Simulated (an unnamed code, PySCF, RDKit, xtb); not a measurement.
# Si2NH2Cl: a search for the lowest isomer, part 2 of 2

Only the formula Si2NH2Cl is given. Aim: find the structure of lowest free energy at 298.15 K, then its properties.

xtb, the unnamed code and PySCF; isolated molecules.

## Step 10: Last filter: a higher level

Each finalist gets a single point at CCSD(T)/def2-TZVP.

c643a, CCSD(T)/def2-TZVP:

Input file input.yaml:

```yaml
crystal:
  periodic: [false, false, false]
  atoms:
    - symbol: Cl
      position_ang: [-0.017140, 0.948230, -0.824417]
    - symbol: N
      position_ang: [-2.113443, -0.942036, -2.184632]
    - symbol: Si
      position_ang: [-3.387295, -0.887212, -3.113316]
    - symbol: Si
      position_ang: [-0.733763, -0.980119, -1.180599]
    - symbol: H
      position_ang: [0.373500, -1.726067, -1.822928]
    - symbol: H
      position_ang: [-1.054022, -1.559058, 0.145041]
basis:
  gaussian: {orbitals: def2-TZVP}
correlation: {method: ccsd_t, frozen_orbitals: {"N": 1, Cl: 5, Si: 5, H: 0}}
```

Command:

```
$ dft run input.yaml --threads 1 --pin off --max-ram 2610MiB --events-out events.jsonl --progress --plain --runs-dir runs
```

The program printed, cut to the lines that bear on the results:

```text
Warning: RAYON_NUM_THREADS=1 ignored (pool sized by the plan → 1); use --threads N
Functional definition: HF
  name "HF"
[...]
952 factors; integrals over basis functions are off by at most 7.2e-4 eV
[...]
mean field -29745.05826967 eV, -1093.1107294859 hartree, gradient 1.8e-6 eV, S^2 0.000000; 0 other end points of the search recorded, 0 dependent functions left out
16 core orbitals not correlated: weight in the atoms' cores, before any rotation towards them, 1.000 or more for the frozen orbitals, at most 0.000 for the correlated occupied ones
reference -29745.05826967 eV, -1093.1107294859 hartree; 11, 11 occupied and 127, 127 virtual orbitals, 952 factors
second order -16.05138865 eV of doubles, -0.00000000 eV of singles
cycle   1  -16.44302577 eV  change   -3.9e-1 eV  update   1.2e-1
[...]
cycle  10  -17.07700459 eV  change    1.4e-5 eV  update   1.1e-5
perturbative correction -0.83427801 eV, -0.0306591514 hartree
Total energy: -29762.96955227 eV, -1093.7689569807 hartree
```

Run time: 47 s. Hardware: 1 thread of Arm Neoverse V1, shared host; peak memory 0.93 GiB.

## Step 11: c289 at CCSD(T)/def2-TZVP

Input file input.yaml:

```yaml
crystal:
  periodic: [false, false, false]
  atoms:
    - {symbol: Cl, position_ang: [-1.547378, 1.300708, -2.700784]}
    - {symbol: N, position_ang: [0.208938, 0.290889, -0.515070]}
    - {symbol: Si, position_ang: [0.159231, -0.602102, 0.805272]}
    - {symbol: Si, position_ang: [0.441863, 1.256983, -1.877321]}
    - {symbol: H, position_ang: [0.417116, -2.060214, 0.808553]}
    - {symbol: H, position_ang: [-0.093929, -0.043774, 2.153151]}
basis:
  gaussian:
    orbitals: def2-TZVP
correlation:
  method: ccsd_t
  frozen_orbitals: {"N": 1, Cl: 5, Si: 5, H: 0}
```

Command:

```
$ dft run input.yaml --threads 1 --pin off --max-ram 2610MiB --events-out events.jsonl --progress --plain --runs-dir runs
```

The program printed, cut to the lines that bear on the results:

```text
Warning: RAYON_NUM_THREADS=1 ignored (pool sized by the plan → 1); use --threads N
[... 2 set-up lines as earlier in the session ...]
[...]
952 factors; integrals over basis functions are off by at most 1.3e-3 eV
[...]
mean field -29743.61086328 eV, -1093.0575382821 hartree, gradient 3.0e-6 eV, S^2 0.000000; 0 other end points of the search recorded, 0 dependent functions left out
16 core orbitals not correlated: weight in the atoms' cores, before any rotation towards them, 1.000 or more for the frozen orbitals, at most 0.000 for the correlated occupied ones
reference -29743.61086328 eV, -1093.0575382821 hartree; 11, 11 occupied and 127, 127 virtual orbitals, 952 factors
second order -16.07328788 eV of doubles, -0.00000000 eV of singles
cycle   1  -16.50065879 eV  change   -4.3e-1 eV  update   1.2e-1
[...]
cycle  12  -17.14073431 eV  change   -1.7e-5 eV  update   1.1e-5
perturbative correction -0.84764606 eV, -0.0311504181 hartree
Total energy: -29761.59924365 eV, -1093.7185990678 hartree
```

It took 47 s on 1 thread of Arm Neoverse V1, shared host; peak memory 0.93 GiB.

## Step 12: Putting it together

Energies in kcal/mol from c643a; G adds the thermal terms to the CCSD(T)/def2-TZVP energy. The columns left of the relaxed level are at the tight-binding geometries.

```
label          SMILES     spin  GFN2-xTB  HF/STO-3G  r2SCAN-D4/def2-SVP  B3LYP/6-31G*  HF/def2-TZVP  MP2/def2-TZVP  CCSD(T)/def2-TZVP     G  share at equilibrium     T1
c643a  [Si]=N[SiH2]Cl  singlet       0.0        0.0                 0.0           0.0           0.0            0.0                0.0   0.0               100.0 %  0.017
 c289  [SiH2]=N[Si]Cl  singlet      13.7       41.1                31.1          28.2          33.4           32.9               31.6  30.1               < 0.1 %  0.018
```

Lowest found: c643a, `[Si]=N[SiH2]Cl`, a singlet of point group Cs. Bond lengths: N2–Si3 1.577 Å, Cl1–Si4 2.088 Å, N2–Si4 1.707 Å, Si4–H5 1.482 Å, Si4–H6 1.482 Å. Angles: Si3–N2–Si4 179.3°, Cl1–Si4–N2 110.9°, Cl1–Si4–H5 106.4°, Cl1–Si4–H6 106.4°, N2–Si4–H5 111.1°, N2–Si4–H6 111.1°, H5–Si4–H6 110.7°.

```xyz
6

Cl   -0.0171    0.9482   -0.8244
N    -2.1134   -0.9420   -2.1846
Si   -3.3873   -0.8872   -3.1133
Si   -0.7338   -0.9801   -1.1806
H     0.3735   -1.7261   -1.8229
H    -1.0540   -1.5591    0.1450
```

## Step 13: Density, orbitals and dipole (PBE0/def2-TZVPD)

Input file input.yaml:

```yaml
crystal:
  periodic: [false, false, false]
  atoms:
    - {symbol: Cl, position_ang: [-0.017140, 0.948230, -0.824417]}
    - {symbol: "N", position_ang: [-2.113443, -0.942036, -2.184632]}
    - {symbol: Si, position_ang: [-3.387295, -0.887212, -3.113316]}
    - {symbol: Si, position_ang: [-0.733763, -0.980119, -1.180599]}
    - {symbol: H, position_ang: [0.373500, -1.726067, -1.822928]}
    - {symbol: H, position_ang: [-1.054022, -1.559058, 0.145041]}
basis:
  gaussian: {orbitals: def2-TZVPD}
total_charge: 0
hamiltonian: {xc: {name: PBE0}}
output: {forces: true, orbitals: {seedname: orbitals}}
```

Command:

```
$ dft run input.yaml --threads 1 --pin off --max-ram 2610MiB --events-out events.jsonl --progress --plain --runs-dir runs
```

The program printed, cut to the lines that bear on the results:

```text
Warning: RAYON_NUM_THREADS=1 ignored (pool sized by the plan → 1); use --threads N
Functional definition: PBE0
  name "PBE0"
[...]
1181 factors; their error is unknown
[...]
mean field -29791.05449846 eV, -1094.8010597164 hartree, gradient 7.3e-5 eV, S^2 0.000000; 0 other end points of the search recorded, 0 dependent functions left out
[...]
reference -29791.05453849 eV, -1094.8010611874 hartree; 27, 27 occupied and 160, 160 virtual orbitals, 1181 factors
Total energy: -29791.05453849 eV, -1094.8010611874 hartree
Atom 0 at    -0.017140     0.948230    -0.824417 Å, force    -0.154824    -0.377326    -0.080289 eV/Å
Atom 1 at    -2.113443    -0.942036    -2.184632 Å, force    -0.256607     0.031663    -0.188802 eV/Å
Atom 2 at    -3.387295    -0.887212    -3.113316 Å, force     0.579799    -0.020587     0.422322 eV/Å
Atom 3 at    -0.733763    -0.980119    -1.180599 Å, force    -0.145272     0.314670    -0.132098 eV/Å
Atom 4 at     0.373500    -1.726067    -1.822928 Å, force    -0.017401     0.026476    -0.002476 eV/Å
Atom 5 at    -1.054022    -1.559058     0.145041 Å, force    -0.005695     0.025103    -0.018657 eV/Å
Dipole moment:    -0.472648    -0.271933    -0.319772 e Å
```

It took 12 s on 1 thread of Arm Neoverse V1, shared host.

## Step 14: Frequencies after a tight-binding relaxation (GFN2-xTB)

Input file start.xyz:

```xyz
6
c643a
Cl    -0.017140     0.948230    -0.824417
N     -2.113443    -0.942036    -2.184632
Si    -3.387295    -0.887212    -3.113316
Si    -0.733763    -0.980119    -1.180599
H      0.373500    -1.726067    -1.822928
H     -1.054022    -1.559058     0.145041
```

Command:

```
$ xtb start.xyz --gfn 2 --ohess tight
```

The program printed, cut to the lines that bear on the results:

```text
* xtb version 6.7.1
[...]
          :  # basis functions                  36          :
[...]
          :  # electrons                        22          :
[...]
          :  Hamiltonian                  GFN2-xTB          :
[...]
          :  net charge                          0          :
          :  unpaired electrons                  0          :
[...]
   *** convergence criteria satisfied after 16 iterations ***
[...]
   *** GEOMETRY OPTIMIZATION CONVERGED AFTER 10 ITERATIONS ***
[...]
   *** convergence criteria satisfied after 3 iterations ***
[...]
         ::                     SUMMARY                     ::
         :::::::::::::::::::::::::::::::::::::::::::::::::::::
         :: total energy             -12.003706933250 Eh    ::
         :: gradient norm              0.000135009668 Eh/a0 ::
         :: HOMO-LUMO gap              3.594712482762 eV    ::
         ::.................................................::
         :: SCC energy               -12.086754610493 Eh    ::
         :: -> isotropic ES            0.034404814384 Eh    ::
         :: -> anisotropic ES          0.005916311074 Eh    ::
         :: -> anisotropic XC         -0.006342680706 Eh    ::
         :: -> dispersion             -0.005171257989 Eh    ::
         :: repulsion energy           0.083047677243 Eh    ::
         :: add. restraining           0.000000000000 Eh    ::
         :: total charge              -0.000000000000 e     ::
         :::::::::::::::::::::::::::::::::::::::::::::::::::::
[...]
        11        2.0000           -0.3785151             -10.2999 (HOMO)
        12                         -0.2464110              -6.7052 (LUMO)
[...]
     #   Z          covCN         q      C6AA      α(0)
     1  17          0.803    -0.345   110.176    16.057
     2   7          1.643    -0.384    30.587     8.156
     3  14          0.845     0.408   222.954    32.449
     4  14          3.485     0.512   100.896    19.472
     5   1          0.919    -0.095     5.391     3.632
     6   1          0.919    -0.095     5.391     3.632
[...]
          | TOTAL ENERGY              -12.003706933279 Eh   |
          | TOTAL ENTHALPY            -11.974031631867 Eh   |
          | TOTAL FREE ENERGY         -12.011664280843 Eh   |
          | GRADIENT NORM               0.000133705434 Eh/α |
[...]
```

## Step 15: Electronic excitations (TD-B3LYP/def2-SVPD)

An in-house driver calls PySCF's response routines at TD-B3LYP/def2-SVPD; it has no typed input.

The program printed:

```text
coarse grid: 7176 points
cycle   1  E = -1094.6506247544  dE =  2.454e-01  |g| = 6.955e-01  |ddm| = 3.600e+00
cycle   2  E = -1093.5391999972  dE =  1.111e+00  |g| = 1.985e+00  |ddm| = 2.269e+00
cycle   3  E = -1094.7591315844  dE = -1.220e+00  |g| = 2.188e-01  |ddm| = 1.774e+00
cycle   4  E = -1094.7727625027  dE = -1.363e-02  |g| = 9.576e-02  |ddm| = 4.233e-01
cycle   5  E = -1094.7754540781  dE = -2.692e-03  |g| = 1.219e-02  |ddm| = 1.410e-01
cycle   6  E = -1094.7755062206  dE = -5.214e-05  |g| = 3.370e-03  |ddm| = 2.843e-02
cycle   7  E = -1094.7755091698  dE = -2.949e-06  |g| = 8.625e-04  |ddm| = 4.432e-03
final grid: 57336 points
cycle   8  E = -1094.8996888769  dE = -3.762e-06  |g| = 2.165e-03  |ddm| = 2.442e-02
cycle   9  E = -1094.8996887544  dE =  1.225e-07  |g| = 2.223e-03  |ddm| = 6.595e-03
cycle  10  E = -1094.8996901276  dE = -1.373e-06  |g| = 1.303e-04  |ddm| = 3.365e-03
cycle  11  E = -1094.8996901325  dE = -4.858e-09  |g| = 6.014e-05  |ddm| = 2.420e-04
cycle  12  E = -1094.8996901331  dE = -6.719e-10  |g| = 4.364e-05  |ddm| = 9.865e-05
cycle  13  E = -1094.8996901336  dE = -4.629e-10  |g| = 5.626e-06  |ddm| = 3.641e-05
converged SCF energy = -1094.8996901336

Static polarisability (au): isotropic 76.986, principal 60.850 68.887 101.222

Singlet excitations
state   eV       nm        f      main configurations
  1   4.5390    273.2   0.00008   H->L 0.83, H-3->L 0.10
  2   4.7761    259.6   0.00188   H->L+1 0.48, H-1->L 0.42
  3   4.8410    256.1   0.00028   H-1->L+1 0.84
  4   5.5659    222.8   0.00021   H-3->L 0.89, H->L 0.10
  5   5.5798    222.2   0.05146   H-2->L 0.44, H-1->L 0.24, H->L+1 0.15
  6   5.6516    219.4   0.01941   H-3->L+1 0.47, H-2->L 0.37, H->L+1 0.15
  7   5.7313    216.3   0.02434   H-2->L+1 0.89, H-1->L+1 0.08
  8   6.2758    197.6   0.13625   H-4->L 0.70, H-2->L 0.08

Triplet excitations (Tamm-Dancoff, eV): 3.9213 4.1768 4.2174
```

The roots found:

```
excited state  energy (eV)  strength
            1        4.539    0.0001
            2        4.776    0.0019
            3        4.841    0.0003
            4        5.566    0.0002
            5        5.580    0.0515
            6        5.652    0.0194
            7        5.731    0.0243
            8        6.276    0.1363
```

## Step 16: NMR shieldings (GIAO PBE0/pcSseg-1)

An in-house driver calls PySCF's response routines at GIAO PBE0/pcSseg-1; it has no typed input.

The program printed:

```text
coarse grid: 7176 points
cycle   1  E = -1094.5693683823  dE =  2.407e-01  |g| = 6.512e-01  |ddm| = 2.387e+00
cycle   2  E = -1093.8454437564  dE =  7.239e-01  |g| = 1.700e+00  |ddm| = 1.607e+00
cycle   3  E = -1094.6641289813  dE = -8.187e-01  |g| = 2.020e-01  |ddm| = 1.272e+00
cycle   4  E = -1094.6753665813  dE = -1.124e-02  |g| = 6.570e-02  |ddm| = 2.766e-01
cycle   5  E = -1094.6764042749  dE = -1.038e-03  |g| = 8.579e-03  |ddm| = 6.862e-02
cycle   6  E = -1094.6764262497  dE = -2.197e-05  |g| = 1.892e-03  |ddm| = 9.765e-03
cycle   7  E = -1094.6764270721  dE = -8.224e-07  |g| = 3.988e-04  |ddm| = 1.961e-03
final grid: 57336 points
cycle   8  E = -1094.6960619651  dE = -1.019e-05  |g| = 4.156e-03  |ddm| = 9.273e-03
cycle   9  E = -1094.6960503168  dE =  1.165e-05  |g| = 7.901e-03  |ddm| = 6.900e-03
cycle  10  E = -1094.6960644539  dE = -1.414e-05  |g| = 1.361e-03  |ddm| = 5.551e-03
cycle  11  E = -1094.6960648755  dE = -4.216e-07  |g| = 2.085e-04  |ddm| = 1.229e-03
cycle  12  E = -1094.6960648877  dE = -1.214e-08  |g| = 2.814e-05  |ddm| = 2.435e-04
cycle  13  E = -1094.6960648878  dE = -1.498e-10  |g| = 6.222e-06  |ddm| = 3.160e-05
converged SCF energy = -1094.6960648878

GIAO shielding tensors (ppm)
atom      isotropic    diamagn.    paramagn.     s11        s22        s33       span
  0 Cl     906.735    1149.560    -242.826    729.416    956.718   1034.070    304.654
  1 N       14.346     319.902    -305.556   -163.583   -132.986    339.608    503.190
  2 Si     276.178     879.492    -603.314      1.337     15.627    811.570    810.233
  3 Si     395.398     876.729    -481.331    378.363    395.392    412.438     34.075
  4 H       26.005      27.125      -1.120     21.949     24.793     31.275      9.326
  5 H       26.006      28.281      -2.276     21.949     24.793     31.275      9.326
```

Isotropic shieldings, averaged over atoms that the bond graph makes equivalent (absolute, not shifts):

```
 atoms  shielding (ppm)
   Cl1            906.7
    N2             14.3
   Si3            276.2
   Si4            395.4
H5, H6            26.01
```

## Step 17: The cation at the same geometry (PBE0/def2-TZVPD)

Edit input.yaml of step 13 so:

```diff
@@ -10,5 +10,9 @@
 basis:
-  gaussian: {orbitals: def2-TZVPD}
-total_charge: 0
-hamiltonian: {xc: {name: PBE0}}
-output: {forces: true, orbitals: {seedname: orbitals}}
+  gaussian:
+    orbitals: def2-TZVPD
+total_charge: 1
+magnetization:
+  spin_polarized: true
+  initial_magnetization: 1
+hamiltonian:
+  xc: {name: PBE0}
```

Command:

```
$ dft run input.yaml --threads 1 --pin off --max-ram 2610MiB --events-out events.jsonl --progress --plain --runs-dir runs
```

The program printed:

```text
Warning: RAYON_NUM_THREADS=1 ignored (pool sized by the plan → 1); use --threads N
[... 2 set-up lines as earlier in the session ...]
  parameter a = 0.25
  parameter kappa = 0.804
  parameter beta = 0.06672455060314922
  exchange = (1 - a)*pbe_x(kappa = kappa, mu = beta*pi^2/3) + a*exact_x
  correlation = pbe_c(beta = beta)
1181 factors; their error is unknown
mean field evaluation 1: about -29758.0755 eV, gradient 6.9e1 eV
mean field evaluation 2: about -29618.3673 eV, gradient 1.4e2 eV
mean field evaluation 4: about -29776.4919 eV, gradient 2.2e1 eV
mean field evaluation 8: about -29780.4226 eV, gradient 5.8e0 eV
mean field evaluation 16: about -29780.9422 eV, gradient 1.6e-2 eV
mean field evaluation 32: about -29780.9861 eV, gradient 7.8e-6 eV
mean field -29780.98614797 eV, -1094.4310546606 hartree, gradient 7.8e-6 eV, S^2 0.759957; 6 other end points of the search recorded, 0 dependent functions left out
reference -29780.98618666 eV, -1094.4310560823 hartree; 27, 26 occupied and 160, 161 virtual orbitals, 1181 factors
Total energy: -29780.98618666 eV, -1094.4310560823 hartree
```

Wall time 59 s (1 thread of Arm Neoverse V1, shared host); peak memory 0.78 GiB.

Difference from the parent: 10.07 eV.

## Step 18: The anion at the same geometry (PBE0/def2-TZVPD)

Edit input.yaml of step 17 so:

```diff
@@ -4,3 +4,3 @@
     - {symbol: Cl, position_ang: [-0.017140, 0.948230, -0.824417]}
-    - {symbol: "N", position_ang: [-2.113443, -0.942036, -2.184632]}
+    - {symbol: N, position_ang: [-2.113443, -0.942036, -2.184632]}
     - {symbol: Si, position_ang: [-3.387295, -0.887212, -3.113316]}
@@ -12,3 +12,3 @@
     orbitals: def2-TZVPD
-total_charge: 1
+total_charge: -1
 magnetization:
@@ -17,2 +17,4 @@
 hamiltonian:
-  xc: {name: PBE0}
+  xc: pbe0
+scf:
+  lower_state_search: off
```

Command:

```
$ dft run input.yaml --threads 1 --pin off --max-ram 2610MiB --events-out events.jsonl --progress --plain --runs-dir runs
```

The program printed, cut to the lines that bear on the results:

```text
Warning: RAYON_NUM_THREADS=1 ignored (pool sized by the plan → 1); use --threads N
[... 2 set-up lines as earlier in the session ...]
[...]
1181 factors; their error is unknown
[...]
mean field -29791.45114765 eV, -1094.8156363052 hartree, gradient 9.0e-6 eV, S^2 0.756488; 0 other end points of the search recorded, 0 dependent functions left out
reference -29791.45119073 eV, -1094.8156378884 hartree; 28, 27 occupied and 159, 160 virtual orbitals, 1181 factors
Total energy: -29791.45119073 eV, -1094.8156378884 hartree
Checks for a lower state left out: stability, starts, cluster_reference, orbital_swaps, neighbouring_geometries, increment
```

Run time: 16 s. Hardware: 1 thread of Arm Neoverse V1, shared host.

Parent less the species with the added electron: 0.40 eV.

## Step 19: The triplet at the same geometry (PBE0/def2-TZVPD)

Input file input.yaml:

```yaml
crystal:
  periodic: [false, false, false]
  atoms:
    - {symbol: Cl, position_ang: [-0.017140, 0.948230, -0.824417]}
    - {symbol: "N", position_ang: [-2.113443, -0.942036, -2.184632]}
    - {symbol: Si, position_ang: [-3.387295, -0.887212, -3.113316]}
    - {symbol: Si, position_ang: [-0.733763, -0.980119, -1.180599]}
    - {symbol: H, position_ang: [0.373500, -1.726067, -1.822928]}
    - {symbol: H, position_ang: [-1.054022, -1.559058, 0.145041]}
basis:
  gaussian:
    orbitals: def2-TZVPD
hamiltonian:
  xc: {name: PBE0}
total_charge: 0
magnetization:
  spin_polarized: true
  initial_magnetization: 2
```

Command:

```
$ dft run input.yaml --threads 1 --pin off --max-ram 2610MiB --events-out events.jsonl --progress --plain --runs-dir runs
```

The program printed, cut to the lines that bear on the results:

```text
Warning: RAYON_NUM_THREADS=1 ignored (pool sized by the plan → 1); use --threads N
[... 2 set-up lines as earlier in the session ...]
[...]
1181 factors; their error is unknown
[...]
mean field -29787.11132060 eV, -1094.6561506029 hartree, gradient 1.7e-6 eV, S^2 2.014605; 12 other end points of the search recorded, 0 dependent functions left out
reference -29787.11136300 eV, -1094.6561521608 hartree; 28, 26 occupied and 159, 161 virtual orbitals, 1181 factors
Total energy: -29787.11136300 eV, -1094.6561521608 hartree
```

Wall time 3.8 min (1 thread of Arm Neoverse V1, shared host); peak memory 0.79 GiB.

It lies 3.94 eV above the singlet.

## Step 20: Stability of the closed-shell solution (PBE0/def2-SVP)

Input file calc.py:

```python
from pyscf import gto, dft

mol = gto.M(
    atom='''
Cl    -0.017140     0.948230    -0.824417
N     -2.113443    -0.942036    -2.184632
Si    -3.387295    -0.887212    -3.113316
Si    -0.733763    -0.980119    -1.180599
H      0.373500    -1.726067    -1.822928
H     -1.054022    -1.559058     0.145041
''',
    max_memory=1860,
    basis='def2-svp',
    verbose=3,
)

myscf = dft.RKS(mol, xc='pbe0')
myscf = myscf.density_fit(auxbasis='def2-universal-jkfit')
myscf.max_cycle = 100
myscf.grids.level = 3
myscf.kernel()
if not myscf.converged:
    myscf = myscf.newton().run(myscf.mo_coeff, myscf.mo_occ)

e_tot = myscf.e_tot
print(f'total energy: {e_tot:.8f} hartree')
mo_i, mo_e, stable_i, stable_e = myscf.stability(internal=True, external=True, return_status=True)
print('stable: internal', stable_i, 'external', stable_e)
```

Command:

```
$ OMP_NUM_THREADS=1 python calc.py
```

The program printed:

```text
converged SCF energy = -1094.36821255609
total energy: -1094.36821256 hartree
<class 'pyscf.df.df_jk.DFRKS'> wavefunction is stable in the internal stability analysis
<class 'pyscf.df.df_jk.DFRKS'> wavefunction is stable in the real -> complex stability analysis
<class 'pyscf.df.df_jk.DFRKS'> wavefunction is stable in the RHF/RKS -> UHF/UKS stability analysis
stable: internal True external True
```

## Step 21: Results

The summary covers parts 1 to 2.

| quantity | value |
| --- | --- |
| lowest structure found | [Si]=N[SiH2]Cl, singlet, Cs |
| next finalist | [SiH2]=N[Si]Cl, singlet, 30.1 kcal/mol higher in G |
| share at equilibrium, among the finalists | 100.0 % |
| funnel | 42 starts, 25 minima at GFN2-xTB, 6 screening runs, 1 rescued, 3 relaxed, 2 ranked |
| harmonic wavenumbers, lowest and highest (B3LYP/6-31G*) | 101 and 2278 cm⁻¹ |
| rotational constants, same geometry | 0.3384, 0.04966, 0.04398 cm⁻¹ |
| dipole moment (PBE0/def2-TZVPD) | 3.04 D |
| HOMO energy (PBE0/def2-TZVPD) | -8.23 eV |
| LUMO energy (PBE0/def2-TZVPD) | -2.11 eV |
| HOMO–LUMO gap (PBE0/def2-TZVPD) | 6.11 eV |
| lowest excitation (TD-B3LYP/def2-SVPD) | 4.54 eV (f = 0.000) |
| strongest of the states computed, same level | 6.28 eV (f = 0.136) |
| lowest triplet excitation, same level, Tamm-Dancoff | 3.92 eV |
| vertical ionisation energy | 10.07 eV |
| vertical electron affinity | 0.40 eV |
| vertical triplet less singlet | +3.94 eV |

The search ends on `[Si]=N[SiH2]Cl`. Among the finalists first place is clear (30.1 kcal/mol); structures outside the list aren't covered. GFN2-xTB, HF/STO-3G, r2SCAN-D4/def2-SVP, B3LYP/6-31G*, HF/def2-TZVP and MP2/def2-TZVP already put its bonding pattern lowest among the structures in one piece. The search is not exhaustive (a finite list of starts, one conformer a finalist), so a lower isomer can't be ruled out. Patterns outside the rules of the enumeration were met only by chance. The lowest isomer need not be the one that is made and kept in a bottle, which depends on barriers.
